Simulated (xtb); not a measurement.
**C4H10AlO− (SMILES CC[CH]([AlH3-])C=O): GFN0-xTB**

What is the energy change on altering one bond length of C4H10AlO− at GFN0-xTB? 

The calculation is run with xtb 6.7.1.

4 further runs of the same task are left out: 4 set aside as unsound or not needed.

## Step 1: The molecule

C4H10AlO−: 16 atoms, total charge -1, spin state singlet. SMILES: `CC[CH]([AlH3-])C=O`. Geometry: a GFN2-xTB relaxation, a rough one for these elements and not checked as a minimum. This is one conformer, not always the lowest.

Bond lengths: C1–C2 1.521 Å, C2–C3 1.521 Å, C3–Al4 2.149 Å, C3–C5 1.427 Å, C5–O6 1.227 Å, C1–H7 1.090 Å, C1–H8 1.091 Å, C1–H9 1.090 Å, C2–H10 1.100 Å, C2–H11 1.092 Å, C3–H12 1.099 Å, Al4–H13 1.607 Å, Al4–H14 1.600 Å, Al4–H15 1.591 Å, C5–H16 1.123 Å. Some angles: C1–C2–C3 111.0°, C2–C3–Al4 111.7°, C2–C3–C5 115.8°, Al4–C3–C5 104.3°, C3–C5–O6 128.6°, C1–C2–H10 110.0°, C1–C2–H11 109.8°, C3–C2–H10 110.8°, C3–C2–H11 107.9°, C2–C1–H7 108.6°.

## Step 2: Energy and forces at GFN0-xTB

Contents of start.xyz:

```xyz
16

C      0.39131    -1.66090    -0.91208
C      1.01201    -0.69298     0.08361
C      0.37231     0.68331    -0.02187
Al    -1.76731     0.57860     0.15137
C      0.76104     1.62644     0.97535
O      1.30299     1.41748     2.05656
H     -0.68658    -1.68047    -0.75171
H      0.79384    -2.66857    -0.79604
H      0.57537    -1.32729    -1.93298
H      2.09866    -0.63246    -0.07895
H      0.85644    -1.05945     1.10090
H      0.47217     1.11172    -1.02846
H     -2.21460     0.34734    -1.37448
H     -2.09592    -0.67087     1.09512
H     -2.34897     1.94703     0.71777
H      0.47725     2.68107     0.71589
```

The run is started by

```
$ xtb start.xyz --grad --gfn 0 -c -1 --uhf 0 -P 1 > start.out 2> xtb.err
```

The log of the run:

```text
* xtb version 6.7.1
[...]
          :  # basis functions                  50          :
[...]
          :  # electrons                        36          :
[...]
 Zeroth order Hamiltonian       ...        0 min,  0.000 sec ( 12.000%)
[...]
         ::                     SUMMARY                     ::
         :::::::::::::::::::::::::::::::::::::::::::::::::::::
         :: total energy             -20.222579806017 Eh    ::
         :: gradient norm              0.032002529716 Eh/a0 ::
         :: HOMO-LUMO gap              3.955213791006 eV    ::
         ::.................................................::
         :: H0 energy                -19.207436843053 Eh    ::
         :: repulsion energy           0.219625138300 Eh    ::
         :: electrostat energy        -1.216393767430 Eh    ::
         :: -> Gsolv                   0.000000000000 Eh    ::
         ::    -> Gsasa                0.000000000000 Eh    ::
         ::    -> Gshift               0.000000000000 Eh    ::
         :: dispersion energy         -0.005559360755 Eh    ::
         :: short-range corr.         -0.012814973078 Eh    ::
         :: add. restraining           0.000000000000 Eh    ::
         :: total charge              -1.000000000000 e     ::
         :::::::::::::::::::::::::::::::::::::::::::::::::::::
[...]
        18        2.0000           -0.4047422             -11.0136 (HOMO)
        19                         -0.2593908              -7.0584 (LUMO)
[...]
     #   Z          covCN         q      C6AA      α(0)
     1   6 C        3.753    -0.376    32.034     8.168
     2   6 C        3.811    -0.047    23.963     7.053
     3   6 C        3.676    -0.195    27.457     7.592
     4  13 Al       3.460     0.254   141.149    23.135
     5   6 C        2.817     0.270    23.711     7.953
     6   8 O        0.856    -0.688    28.300     7.138
     7   1 H        0.925     0.067     2.122     2.278
     8   1 H        0.924     0.030     2.592     2.518
     9   1 H        0.925     0.049     2.334     2.389
    10   1 H        0.923     0.017     2.775     2.605
    11   1 H        0.924     0.055     2.256     2.349
    12   1 H        0.924     0.011     2.870     2.650
    13   1 H        0.864    -0.142     7.339     4.243
    14   1 H        0.866    -0.124     6.519     3.999
[...]
     #   Z sym  total        # sym  WBO       # sym  WBO       # sym  WBO
 ---------------------------------------------------------------------------
     1   6 C    3.980 --     2 C    1.031     9 H    0.982     8 H    0.982
                             7 H    0.934
     2   6 C    3.989 --     1 C    1.031     3 C    1.012    11 H    0.971
                            10 H    0.970
     3   6 C    3.858 --     5 C    1.250     2 C    1.012    12 H    0.919
                             4 Al   0.517     6 O    0.139
     4  13 Al   3.393 --    14 H    0.883    15 H    0.881    13 H    0.880
                             3 C    0.517
     5   6 C    3.908 --     6 O    1.646     3 C    1.250    16 H    0.925
     6   8 O    1.899 --     5 C    1.646     3 C    0.139
     7   1 H    0.974 --     1 C    0.934
     8   1 H    0.981 --     1 C    0.982
     9   1 H    0.978 --     1 C    0.982
[...]
          | TOTAL ENERGY              -20.222579806017 Eh   |
          | GRADIENT NORM               0.032002529716 Eh/α |
          | HOMO-LUMO GAP               3.955213791006 eV   |
           -------------------------------------------------
[...]
```

Standard error:

```text
normal termination of xtb
```

Wall time 0.034 s (1 thread of Intel Xeon Platinum 8375C at 2.90GHz (Ice Lake), shared host).

## Step 3: The distorted shape at the same level

Contents of coord:

```
$coord
      0.153028131846     -4.053141283881     -2.664313524753  c
      1.912421735383     -1.309542409843      0.158000001280  c
      0.703563933459      1.291268758218     -0.041328310346  c
     -3.339731877312      1.093395535708      0.286047843485  al
      1.438157169885      3.073526158136      1.843144375654  c
      2.462294243126      2.678648987135      3.886335158860  o
     -1.883888760627     -4.090123224140     -2.361258146147  h
      0.913699588792     -5.957361607883     -2.445029705252  h
      0.500851122345     -3.422709751445     -4.593534925384  h
      3.965892628707     -1.195176184781     -0.149193877539  h
      1.618437042174     -2.002070342735      2.080399490601  h
      0.892271984265      2.100846327269     -1.943507730133  h
     -4.184987475596      0.656377472128     -2.597390763776  h
     -3.960714779126     -1.267760565228      2.069476873600  h
     -4.438909974962      3.679353456430      1.356388720473  h
      0.901871792978      5.066488020950      1.352836035358  h
$end
```

The run is started by

```
$ xtb coord --gfn0 --grad --chrg -1 | tee coord.out
```

The log of the run, cut to the lines that bear on the results:

```text
* xtb version 6.7.1
[...]
[WARNING] Please study the warnings concerning your input carefully
-1- prog_main_parseArguments: The use of '--gfn0' is discouraged, please use '--gfn 0' next time
########################################################################
[...]
          :  # basis functions                  50          :
[...]
          :  # electrons                        36          :
[...]
 Zeroth order Hamiltonian       ...        0 min,  0.000 sec ( 12.112%)
[...]
         ::                     SUMMARY                     ::
         :::::::::::::::::::::::::::::::::::::::::::::::::::::
         :: total energy             -20.134333877260 Eh    ::
         :: gradient norm              0.061099124544 Eh/a0 ::
         :: HOMO-LUMO gap              2.167128548237 eV    ::
         ::.................................................::
         :: H0 energy                -19.091979471397 Eh    ::
         :: repulsion energy           0.206270006843 Eh    ::
         :: electrostat energy        -1.230326462874 Eh    ::
         :: -> Gsolv                   0.000000000000 Eh    ::
         ::    -> Gsasa                0.000000000000 Eh    ::
         ::    -> Gshift               0.000000000000 Eh    ::
         :: dispersion energy         -0.005482976754 Eh    ::
         :: short-range corr.         -0.012814973078 Eh    ::
         :: add. restraining           0.000000000000 Eh    ::
         :: total charge              -1.000000000000 e     ::
         :::::::::::::::::::::::::::::::::::::::::::::::::::::
[...]
        18        2.0000           -0.4037393             -10.9863 (HOMO)
        19                         -0.3240988              -8.8192 (LUMO)
[...]
          | TOTAL ENERGY              -20.134333877260 Eh   |
          | GRADIENT NORM               0.061099124544 Eh/α |
          | HOMO-LUMO GAP               2.167128548237 eV   |
           -------------------------------------------------
[...]
```

Standard error:

```text
normal termination of xtb
```

It took 0.033 s on 1 thread of Intel Xeon Platinum 8375C at 2.90GHz (Ice Lake), shared host.

## Step 4: Summary of results

At GFN0-xTB:

```
                                                         quantity          value
                                        first shape: total energy   -20.22258 Eh
                                         first shape: HOMO energy      -11.01 eV
                                         first shape: LUMO energy       -7.06 eV
                                       first shape: HOMO–LUMO gap        3.96 eV
                                   first shape: dispersion energy  -14.60 kJ/mol
                            first shape: largest force on an atom     0.704 eV/Å
                      first shape: mean polarisability (D4 model)     91.4 bohr³
                                    distorted shape: total energy   -20.13433 Eh
                                     distorted shape: HOMO energy      -10.99 eV
                                     distorted shape: LUMO energy       -8.82 eV
                                   distorted shape: HOMO–LUMO gap        2.17 eV
                               distorted shape: dispersion energy  -14.40 kJ/mol
                        distorted shape: largest force on an atom     1.594 eV/Å
                  distorted shape: mean polarisability (D4 model)     95.1 bohr³
energy change with the C1–C2 bond stretched from 1.521 to 2.281 Å       2.401 eV
```

With the C1–C2 bond stretched from 1.521 to 2.281 Å the energy rises by 2.40 eV (55 kcal/mol). The first shape isn't relaxed at this level, so the change isn't measured from a minimum. The largest force (first shape) is 0.70 eV/Å: the shape isn't a stationary point for this species at this level.
